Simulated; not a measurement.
# CH₃BFS+: two torsions

A grid of calculations on CH3BFS, SMILES [CH2+]SBF, charge +1, to see where the energy is lowest and how it rises around there.

The runs use an electronic-structure code; RKS PBE0-D4/def2-TZVP.

### Step 1. Where the work starts

7 atoms, charge 1, spin multiplicity 1.

Atoms are counted from 1 here; the program's logs count them from 0.

Bond lengths: C1–S2 1.640 Å, C1–H5 1.108 Å, C1–H6 1.108 Å, S2–B3 1.971 Å, B3–F4 1.295 Å, B3–H7 1.204 Å. Angles: S2–C1–H5 118.2°, S2–C1–H6 122.7°, H5–C1–H6 119.1°, C1–S2–B3 101.9°, S2–B3–F4 115.4°, S2–B3–H7 116.7°, F4–B3–H7 127.9°.

As a file:

```xyz
7
charge 1, multiplicity 1
C    -0.5565    1.2297   -0.2682
S     0.9753    0.6620   -0.1199
B     0.6643   -1.2441    0.2734
F    -0.5783   -1.6059    0.3250
H    -0.6970    2.3044   -0.4967
H    -1.4485    0.5833   -0.1493
H     1.6407   -1.9295    0.4357
```

This geometry comes from a loose relaxation at PBE in a small basis, which is not shown.

### Step 2. The minimum at this level

input.yaml

```yaml
crystal:
  periodic: [false, false, false]
  atoms:
    - { symbol: C, position_ang: [-0.556481, 1.229734, -0.268227] }
    - { symbol: S, position_ang: [0.975295, 0.662029, -0.119926] }
    - { symbol: B, position_ang: [0.664275, -1.244071, 0.273363] }
    - { symbol: F, position_ang: [-0.578279, -1.605866, 0.325034] }
    - { symbol: H, position_ang: [-0.697005, 2.304412, -0.496652] }
    - { symbol: H, position_ang: [-1.448509, 0.583282, -0.14929] }
    - { symbol: H, position_ang: [1.640704, -1.92952, 0.435699] }
total_charge: 1
basis:
  gaussian: { orbitals: def2-TZVP }
hamiltonian:
  xc: pbe0
  dispersion: d4
output:
  forces: true
relax:
  f_tol: 0.003
  max_steps: 120
```

Started as:

```console
dft run input.yaml --threads 1 --pin off --max-ram 2560MiB --backend cpu --events-out ev --progress --plain --runs-dir out
```

What it wrote:

```text
Warning: RAYON_NUM_THREADS=1 ignored (pool sized by the plan → 1); use --threads N
The last accepted step is kept in <dir> (removed where the run ends without a failure and the disk answers)
Engine: dft, aarch64-unknown-linux-gnu
Functional definition: PBE0
  parameter a = 0.25
  parameter kappa = 0.804
  parameter beta = 0.06672455060314922
  exchange = (1 - a)*pbe_x(kappa = kappa, mu = beta*pi^2/3) + a*exact_x
  correlation = pbe_c(beta = beta)
908 factors; their error is unknown
mean field evaluation 1: about -15291.5997 eV, gradient 7.2e1 eV
mean field evaluation 2: about -15270.5443 eV, gradient 1.3e2 eV
mean field evaluation 4: about -15300.3639 eV, gradient 7.9e0 eV
mean field evaluation 8: about -15300.5036 eV, gradient 1.2e-1 eV
mean field evaluation 16: about -15300.5286 eV, gradient 5.7e-5 eV
mean field -15300.52858355 eV, -562.2840543745 hartree, gradient 5.7e-5 eV, S^2 0.000000; 0 other end points of the search recorded, 0 dependent functions left out
the calculation of the forces begins
reference -15300.52861030 eV, -562.2840553579 hartree; 19, 19 occupied and 129, 129 virtual orbitals, 908 factors
relax step   1: F+E_penalty+E_count = -15300.61712624 eV  Δ(F+E_penalty+E_count) = +0.000e0 eV  max|allowed force component| = 8.591e-1 eV/Å  Δτ_max = 0.0000 Å  (28 SCF iters, accepted)
these checks for a lower state are left out or cut short: starts, cluster_reference, orbital_swaps, neighbouring_geometries, increment
908 factors; their error is unknown
mean field -15300.55965368 eV, -562.2851961809 hartree, gradient 1.6e-5 eV, S^2 0.000000; 0 other end points of the search recorded, 0 dependent functions left out
the calculation of the forces begins
reference -15300.55968027 eV, -562.2851971579 hartree; 19, 19 occupied and 129, 129 virtual orbitals, 908 factors
relax step   2: F+E_penalty+E_count = -15300.64851788 eV  Δ(F+E_penalty+E_count) = -3.139e-2 eV  max|allowed force component| = 4.642e-1 eV/Å  Δτ_max = 0.0313 Å  (33 SCF iters, accepted)
these checks for a lower state are left out or cut short: starts, cluster_reference, orbital_swaps, neighbouring_geometries, increment
908 factors; their error is unknown
mean field -15300.56427897 eV, -562.2853661571 hartree, gradient 1.5e-5 eV, S^2 0.000000; 0 other end points of the search recorded, 0 dependent functions left out
the calculation of the forces begins
reference -15300.56430550 eV, -562.2853671322 hartree; 19, 19 occupied and 129, 129 virtual orbitals, 908 factors
relax step   3: F+E_penalty+E_count = -15300.65320454 eV  Δ(F+E_penalty+E_count) = -4.687e-3 eV  max|allowed force component| = 6.273e-2 eV/Å  Δτ_max = 0.0118 Å  (33 SCF iters, accepted)
these checks for a lower state are left out or cut short: starts, cluster_reference, orbital_swaps, neighbouring_geometries, increment
908 factors; their error is unknown
mean field evaluation 32: about -15300.5378 eV, gradient 2.9e-1 eV
mean field -15300.56429077 eV, -562.2853665910 hartree, gradient 1.5e-5 eV, S^2 0.000000; 0 other end points of the search recorded, 0 dependent functions left out
the calculation of the forces begins
reference -15300.56431731 eV, -562.2853675661 hartree; 19, 19 occupied and 129, 129 virtual orbitals, 908 factors
relax step   4: F+E_penalty+E_count = -15300.65321637 eV  Δ(F+E_penalty+E_count) = -1.183e-5 eV  max|allowed force component| = 6.177e-2 eV/Å  Δτ_max = 0.0002 Å  (34 SCF iters, accepted)
these checks for a lower state are left out or cut short: starts, cluster_reference, orbital_swaps, neighbouring_geometries, increment
908 factors; their error is unknown
mean field -15300.56278753 eV, -562.2853113479 hartree, gradient 1.9e-5 eV, S^2 0.000000; 0 other end points of the search recorded, 0 dependent functions left out
the calculation of the forces begins
reference -15300.56281408 eV, -562.2853123233 hartree; 19, 19 occupied and 129, 129 virtual orbitals, 908 factors
relax step   5: F+E_penalty+E_count = -15300.65173011 eV  Δ(F+E_penalty+E_count) = +1.486e-3 eV  max|allowed force component| = 6.793e-2 eV/Å  Δτ_max = 0.0327 Å  (31 SCF iters, rejected (line search))
these checks for a lower state are left out or cut short: starts, cluster_reference, orbital_swaps, neighbouring_geometries, increment
908 factors; their error is unknown
mean field -15300.56435630 eV, -562.2853689991 hartree, gradient 1.6e-5 eV, S^2 0.000000; 0 other end points of the search recorded, 0 dependent functions left out
the calculation of the forces begins
reference -15300.56438284 eV, -562.2853699742 hartree; 19, 19 occupied and 129, 129 virtual orbitals, 908 factors
relax step   6: F+E_penalty+E_count = -15300.65329340 eV  Δ(F+E_penalty+E_count) = -7.703e-5 eV  max|allowed force component| = 4.206e-2 eV/Å  Δτ_max = 0.0163 Å  (33 SCF iters, accepted)
these checks for a lower state are left out or cut short: starts, cluster_reference, orbital_swaps, neighbouring_geometries, increment
908 factors; their error is unknown
mean field -15300.56443515 eV, -562.2853718967 hartree, gradient 1.5e-5 eV, S^2 0.000000; 0 other end points of the search recorded, 0 dependent functions left out
the calculation of the forces begins
reference -15300.56446168 eV, -562.2853728718 hartree; 19, 19 occupied and 129, 129 virtual orbitals, 908 factors
relax step   7: F+E_penalty+E_count = -15300.65337267 eV  Δ(F+E_penalty+E_count) = -7.927e-5 eV  max|allowed force component| = 2.747e-2 eV/Å  Δτ_max = 0.0080 Å  (33 SCF iters, accepted)
these checks for a lower state are left out or cut short: starts, cluster_reference, orbital_swaps, neighbouring_geometries, increment
908 factors; their error is unknown
mean field evaluation 64: about -15300.5645 eV, gradient 2.4e-3 eV
mean field -15300.56447007 eV, -562.2853731800 hartree, gradient 1.5e-5 eV, S^2 0.000000; 0 other end points of the search recorded, 0 dependent functions left out
the calculation of the forces begins
reference -15300.56449661 eV, -562.2853741552 hartree; 19, 19 occupied and 129, 129 virtual orbitals, 908 factors
relax step   8: F+E_penalty+E_count = -15300.65340746 eV  Δ(F+E_penalty+E_count) = -3.479e-5 eV  max|allowed force component| = 2.119e-2 eV/Å  Δτ_max = 0.0039 Å  (34 SCF iters, accepted)
these checks for a lower state are left out or cut short: starts, cluster_reference, orbital_swaps, neighbouring_geometries, increment
908 factors; their error is unknown
mean field -15300.56450478 eV, -562.2853744557 hartree, gradient 1.5e-5 eV, S^2 0.000000; 0 other end points of the search recorded, 0 dependent functions left out
the calculation of the forces begins
reference -15300.56453132 eV, -562.2853754308 hartree; 19, 19 occupied and 129, 129 virtual orbitals, 908 factors
relax step   9: F+E_penalty+E_count = -15300.65344127 eV  Δ(F+E_penalty+E_count) = -3.381e-5 eV  max|allowed force component| = 1.087e-2 eV/Å  Δτ_max = 0.0033 Å  (33 SCF iters, accepted)
these checks for a lower state are left out or cut short: starts, cluster_reference, orbital_swaps, neighbouring_geometries, increment
908 factors; their error is unknown
mean field -15300.56451696 eV, -562.2853749033 hartree, gradient 1.5e-5 eV, S^2 0.000000; 0 other end points of the search recorded, 0 dependent functions left out
the calculation of the forces begins
reference -15300.56454350 eV, -562.2853758784 hartree; 19, 19 occupied and 129, 129 virtual orbitals, 908 factors
relax step  10: F+E_penalty+E_count = -15300.65345466 eV  Δ(F+E_penalty+E_count) = -1.338e-5 eV  max|allowed force component| = 1.576e-3 eV/Å  Δτ_max = 0.0043 Å  (32 SCF iters, accepted)
908 factors; their error is unknown
mean field evaluation 96: about -15300.5395 eV, gradient 2.9e-2 eV
mean field -15300.56451696 eV, -562.2853749033 hartree, gradient 1.5e-5 eV, S^2 0.000000; 1 other end points of the search recorded, 0 dependent functions left out
the calculation of the forces begins
reference -15300.56454350 eV, -562.2853758784 hartree; 19, 19 occupied and 129, 129 virtual orbitals, 908 factors
Total energy: -15300.65348119 eV, -562.2886442783 hartree
Atom 0 at    -0.545964     1.212365    -0.264270 Å, force     0.000139    -0.000570     0.000120 eV/Å
Atom 1 at     0.966608     0.658511    -0.122184 Å, force    -0.000220     0.000941     0.000156 eV/Å
Atom 2 at     0.656058    -1.222908     0.268374 Å, force     0.000612    -0.000109     0.000110 eV/Å
Atom 3 at    -0.575985    -1.585911     0.318928 Å, force    -0.001576     0.000227     0.000351 eV/Å
Atom 4 at    -0.693788     2.267320    -0.488195 Å, force     0.000846    -0.000877     0.000163 eV/Å
Atom 5 at    -1.418398     0.572705    -0.144747 Å, force    -0.000545     0.000096    -0.000413 eV/Å
Atom 6 at     1.611469    -1.902082     0.432096 Å, force     0.000745     0.000292    -0.000488 eV/Å
Dipole moment:    -0.043676     0.444000    -0.092719 e Å
```

Run time: 50 s. Hardware: 1 thread of Arm Neoverse V2, shared host; peak memory 0.26 GiB.

Relaxation path: (the energy doesn't fall at every step)

```tsv
step	energy from step 1 (eV)	largest force component (eV/Å)
1	0.0000	0.8591
2	-0.0314	0.4642
3	-0.0361	0.0627
4	-0.0361	0.0618
5	-0.0346	0.0679
6	-0.0362	0.0421
7	-0.0362	0.0275
8	-0.0363	0.0212
9	-0.0363	0.0109
10	-0.0363	0.0016
```

Bond lengths before and after, largest changes first:

```tsv
bond	before (Å)	after (Å)	change (Å)
S2–B3	1.971	1.946	-0.024
C1–S2	1.640	1.617	-0.023
B3–H7	1.204	1.184	-0.020
C1–H6	1.108	1.088	-0.020
C1–H5	1.108	1.089	-0.019
B3–F4	1.295	1.285	-0.010
```

### Step 3. The grid

First coordinate, dihedral H5–C1–S2–B3: 10 values from −180 to 144 °, periodic. Second coordinate, dihedral C1–S2–B3–F4: 10 values from −180 to 144 °, periodic.

Nothing else is relaxed (all other coordinates rigid). Energies count from the relaxed molecule at the same level.

Below, 3 of the grid's runs; all are launched alike.

### Step 4. The run at dihedral H5–C1–S2–B3 = −180°, dihedral C1–S2–B3–F4 = −180°

input.yaml

```yaml
crystal:
  periodic: [false, false, false]
  atoms:
    - { symbol: C, position_ang: [-0.545964, 1.212365, -0.26427] }
    - { symbol: S, position_ang: [0.966608, 0.658511, -0.122184] }
    - { symbol: B, position_ang: [0.656074, -1.223114, 0.267396] }
    - { symbol: F, position_ang: [1.71029, -1.939055, 0.435665] }
    - { symbol: H, position_ang: [-0.693788, 2.26732, -0.488195] }
    - { symbol: H, position_ang: [-1.418398, 0.572705, -0.144747] }
    - { symbol: H, position_ang: [-0.470733, -1.581015, 0.323101] }
total_charge: 1
basis:
  gaussian: { orbitals: def2-TZVP }
hamiltonian:
  xc: pbe0
  dispersion: d4
output:
  forces: true
```

Started as:

```console
dft run input.yaml --threads 1 --pin off --max-ram 2560MiB --backend cpu --events-out ev --progress --plain --runs-dir out
```

What it wrote:

```text
Warning: RAYON_NUM_THREADS=1 ignored (pool sized by the plan → 1); use --threads N
Engine: dft, aarch64-unknown-linux-gnu
Functional definition: PBE0
  parameter a = 0.25
  parameter kappa = 0.804
  parameter beta = 0.06672455060314922
  exchange = (1 - a)*pbe_x(kappa = kappa, mu = beta*pi^2/3) + a*exact_x
  correlation = pbe_c(beta = beta)
908 factors; their error is unknown
mean field evaluation 1: about -15292.6112 eV, gradient 6.9e1 eV
mean field evaluation 2: about -15279.3843 eV, gradient 1.1e2 eV
mean field evaluation 4: about -15300.4788 eV, gradient 5.3e0 eV
mean field evaluation 8: about -15300.5426 eV, gradient 1.1e-1 eV
mean field evaluation 16: about -15300.5678 eV, gradient 5.7e-5 eV
mean field -15300.56782807 eV, -562.2854965841 hartree, gradient 5.7e-5 eV, S^2 0.000000; 0 other end points of the search recorded, 0 dependent functions left out
the calculation of the forces begins
reference -15300.56785398 eV, -562.2854975363 hartree; 19, 19 occupied and 129, 129 virtual orbitals, 908 factors
Total energy: -15300.65466349 eV, -562.2886877270 hartree
Atom 0 at    -0.545964     1.212365    -0.264270 Å, force     0.032962    -0.190356     0.041340 eV/Å
Atom 1 at     0.966608     0.658511    -0.122184 Å, force     0.184597     0.011749     0.000502 eV/Å
Atom 2 at     0.656074    -1.223114     0.267396 Å, force     0.150061    -0.113255     0.025957 eV/Å
Atom 3 at     1.710290    -1.939055     0.435665 Å, force    -0.269522     0.353857    -0.078711 eV/Å
Atom 4 at    -0.693788     2.267320    -0.488195 Å, force     0.011581    -0.005442     0.001122 eV/Å
Atom 5 at    -1.418398     0.572705    -0.144747 Å, force    -0.011826     0.001881    -0.000994 eV/Å
Atom 6 at    -0.470733    -1.581015     0.323101 Å, force    -0.097854    -0.058434     0.010784 eV/Å
Dipole moment:    -0.714794     0.550720    -0.127749 e Å
```

Wall time 5.2 s (1 thread of Arm Neoverse V2, shared host); peak memory 0.24 GiB.

Energy on the map's scale: −0.11 kJ/mol.

### Step 5. The run at dihedral H5–C1–S2–B3 = −36°, dihedral C1–S2–B3–F4 = −180°

input.yaml

```yaml
crystal:
  periodic: [false, false, false]
  atoms:
    - { symbol: C, position_ang: [-0.545964, 1.212365, -0.26427] }
    - { symbol: S, position_ang: [0.966608, 0.658511, -0.122184] }
    - { symbol: B, position_ang: [1.893538, 1.70999, -1.472707] }
    - { symbol: F, position_ang: [3.152365, 1.479029, -1.592159] }
    - { symbol: H, position_ang: [-0.693788, 2.26732, -0.488195] }
    - { symbol: H, position_ang: [-1.418398, 0.572705, -0.144747] }
    - { symbol: H, position_ang: [1.244587, 2.4848, -2.088681] }
total_charge: 1
basis:
  gaussian: { orbitals: def2-TZVP }
hamiltonian:
  xc: pbe0
  dispersion: d4
output:
  forces: true
```

Started as:

```console
dft run input.yaml --threads 1 --pin off --max-ram 2560MiB --backend cpu --events-out ev --progress --plain --runs-dir out
```

What it wrote:

```text
Warning: RAYON_NUM_THREADS=1 ignored (pool sized by the plan → 1); use --threads N
Engine: dft, aarch64-unknown-linux-gnu
Functional definition: PBE0
  parameter a = 0.25
  parameter kappa = 0.804
  parameter beta = 0.06672455060314922
  exchange = (1 - a)*pbe_x(kappa = kappa, mu = beta*pi^2/3) + a*exact_x
  correlation = pbe_c(beta = beta)
908 factors; their error is unknown
mean field evaluation 1: about -15292.2385 eV, gradient 6.9e1 eV
mean field evaluation 2: about -15278.8235 eV, gradient 1.1e2 eV
mean field evaluation 4: about -15300.0752 eV, gradient 5.9e0 eV
mean field evaluation 8: about -15300.1535 eV, gradient 1.3e-1 eV
mean field evaluation 16: about -15300.1787 eV, gradient 2.0e-4 eV
mean field -15300.17870879 eV, -562.2711967146 hartree, gradient 1.7e-5 eV, S^2 0.000000; 0 other end points of the search recorded, 0 dependent functions left out
the calculation of the forces begins
reference -15300.17873483 eV, -562.2711976716 hartree; 19, 19 occupied and 129, 129 virtual orbitals, 908 factors
Total energy: -15300.26555479 eV, -562.2743882460 hartree
Atom 0 at    -0.545964     1.212365    -0.264270 Å, force    -0.005722     0.594085    -0.338337 eV/Å
Atom 1 at     0.966608     0.658511    -0.122184 Å, force     0.311440    -1.031176    -0.256849 eV/Å
Atom 2 at     1.893538     1.709990    -1.472707 Å, force     0.425019     0.768216     0.498367 eV/Å
Atom 3 at     3.152365     1.479029    -1.592159 Å, force    -0.531544    -0.206004     0.072192 eV/Å
Atom 4 at    -0.693788     2.267320    -0.488195 Å, force    -0.257157    -0.106367    -0.530087 eV/Å
Atom 5 at    -1.418398     0.572705    -0.144747 Å, force     0.090262     0.002805     0.676717 eV/Å
Atom 6 at     1.244587     2.484800    -2.088681 Å, force    -0.032298    -0.021560    -0.122003 eV/Å
Dipole moment:    -0.906848     0.158897     0.124996 e Å
```

It took 4.3 s on 1 thread of Arm Neoverse V2, shared host; peak memory 0.24 GiB.

On the map this point reads 37 kJ/mol.

### Step 6. Point dihedral H5–C1–S2–B3 = 36°, dihedral C1–S2–B3–F4 = 108°

input.yaml

```yaml
crystal:
  periodic: [false, false, false]
  atoms:
    - { symbol: C, position_ang: [-0.545964, 1.212365, -0.26427] }
    - { symbol: S, position_ang: [0.966608, 0.658511, -0.122184] }
    - { symbol: B, position_ang: [1.856039, 2.170458, 0.721408] }
    - { symbol: F, position_ang: [2.175593, 2.011325, 1.956244] }
    - { symbol: H, position_ang: [-0.693788, 2.26732, -0.488195] }
    - { symbol: H, position_ang: [-1.418398, 0.572705, -0.144747] }
    - { symbol: H, position_ang: [2.042257, 3.126949, 0.04959] }
total_charge: 1
basis:
  gaussian: { orbitals: def2-TZVP }
hamiltonian:
  xc: pbe0
  dispersion: d4
output:
  forces: true
```

Started as:

```console
dft run input.yaml --threads 1 --pin off --max-ram 2560MiB --backend cpu --events-out ev --progress --plain --runs-dir out
```

What it wrote:

```text
Warning: RAYON_NUM_THREADS=1 ignored (pool sized by the plan → 1); use --threads N
Engine: dft, aarch64-unknown-linux-gnu
Functional definition: PBE0
  parameter a = 0.25
  parameter kappa = 0.804
  parameter beta = 0.06672455060314922
  exchange = (1 - a)*pbe_x(kappa = kappa, mu = beta*pi^2/3) + a*exact_x
  correlation = pbe_c(beta = beta)
908 factors; their error is unknown
mean field evaluation 1: about -15291.6603 eV, gradient 7.0e1 eV
mean field evaluation 2: about -15275.5878 eV, gradient 1.2e2 eV
mean field evaluation 4: about -15299.9300 eV, gradient 6.9e0 eV
mean field evaluation 8: about -15300.0366 eV, gradient 1.2e-1 eV
mean field evaluation 16: about -15300.0616 eV, gradient 1.9e-4 eV
mean field -15300.06162137 eV, -562.2668938311 hartree, gradient 2.3e-5 eV, S^2 0.000000; 0 other end points of the search recorded, 0 dependent functions left out
the calculation of the forces begins
reference -15300.06164750 eV, -562.2668947914 hartree; 19, 19 occupied and 129, 129 virtual orbitals, 908 factors
Total energy: -15300.14894911 eV, -562.2701030662 hartree
Atom 0 at    -0.545964     1.212365    -0.264270 Å, force     0.272689     0.842828    -0.054996 eV/Å
Atom 1 at     0.966608     0.658511    -0.122184 Å, force    -0.075453    -1.301475     0.984697 eV/Å
Atom 2 at     1.856039     2.170458     0.721408 Å, force     0.225687     0.813702    -0.409594 eV/Å
Atom 3 at     2.175593     2.011325     1.956244 Å, force    -0.238192    -0.369543    -0.549816 eV/Å
Atom 4 at    -0.693788     2.267320    -0.488195 Å, force    -0.296892     0.144439     0.520600 eV/Å
Atom 5 at    -1.418398     0.572705    -0.144747 Å, force     0.136970    -0.288060    -0.605711 eV/Å
Atom 6 at     2.042257     3.126949     0.049590 Å, force    -0.024809     0.158109     0.114821 eV/Å
Dipole moment:    -0.584983     0.090239    -0.497646 e Å
```

It took 3.8 s on 1 thread of Arm Neoverse V2, shared host; peak memory 0.24 GiB.

Energy on the map's scale: 49 kJ/mol.

### Step 7. All points together

83 points were computed, 17 more follow by symmetry. Energies in kJ/mol, from the relaxed molecule at the same level:

```tsv
dihedral C1–S2–B3–F4 (°) ↓, dihedral H5–C1–S2–B3 (°) →	−180	−144	−108	−72	−36	0	36	72	108	144
144	5	35	121	130	48	7	37	122	129	46
108	13	47	137	140	53	16	49	138	139	50
72	13	54	142	131	45	16	56	143	130	42
36	5	45	126	115	34	7	47	126	114	32
0	0	34	111	112	35	2	35	112	111	34
−36	5	32	114	126	47	7	34	115	126	45
−72	13	43	130	143	56	16	45	131	142	54
−108	13	50	139	138	49	16	53	140	137	47
−144	5	46	129	122	37	7	48	130	121	35
−180	0	36	118	119	37	2	37	119	118	36
```

The largest force on an atom (eV/Å) at each point:

```csv
"dihedral C1–S2–B3–F4 (°) ↓, dihedral H5–C1–S2–B3 (°) →",−180,−144,−108,−72,−36,0,36,72,108,144
144,0.43,1.24,2.12,1.71,1.26,0.72,1.46,2.35,1.74,1.27
108,0.37,1.40,2.32,2.18,1.38,0.78,1.63,2.58,2.21,1.39
72,0.31,1.14,1.68,2.48,1.41,0.74,1.35,1.91,2.25,1.33
36,0.17,0.96,1.35,2.34,1.28,0.60,0.94,1.50,2.12,1.14
0,0.00,0.94,1.72,1.87,0.99,0.48,0.99,1.87,1.71,0.94
−36,0.17,1.14,2.12,1.50,0.94,0.60,1.28,2.34,1.35,0.96
−72,0.31,1.33,2.25,1.91,1.35,0.74,1.41,2.48,1.68,1.14
−108,0.37,1.39,2.21,2.58,1.63,0.78,1.38,2.18,2.32,1.40
−144,0.43,1.27,1.74,2.35,1.46,0.72,1.26,1.71,2.12,1.24
−180,0.45,1.02,1.64,1.81,1.11,0.66,1.11,1.81,1.64,1.02
```

### Step 8. Results

```
                       quantity                                                                                                                                                         value
                   lowest point                                                                                      dihedral H5–C1–S2–B3 = −180°, dihedral C1–S2–B3–F4 = −180°, −0.11 kJ/mol
         highest computed point                                                                           dihedral H5–C1–S2–B3 = 72°, dihedral C1–S2–B3–F4 = 72°, 143 kJ/mol above the lowest
largest force on an atom (eV/Å)  0.00 at dihedral H5–C1–S2–B3 = −180°, dihedral C1–S2–B3–F4 = 0° to 2.58 at dihedral H5–C1–S2–B3 = 72°, dihedral C1–S2–B3–F4 = 108°; 0.45 at the lowest point
        time for the whole task                                                                                                                              6.4 min on 1 thread, shared host
```

What this shows: The lowest computed point is at dihedral H5–C1–S2–B3 = −180°, dihedral C1–S2–B3–F4 = −180°, −0.11 kJ/mol from the relaxed molecule at the same level. The highest computed point, dihedral H5–C1–S2–B3 = 72°, dihedral C1–S2–B3–F4 = 72°, lies 143 kJ/mol above the lowest. Between some neighbouring points the energy changes steeply; a change of electronic state there was not ruled out.
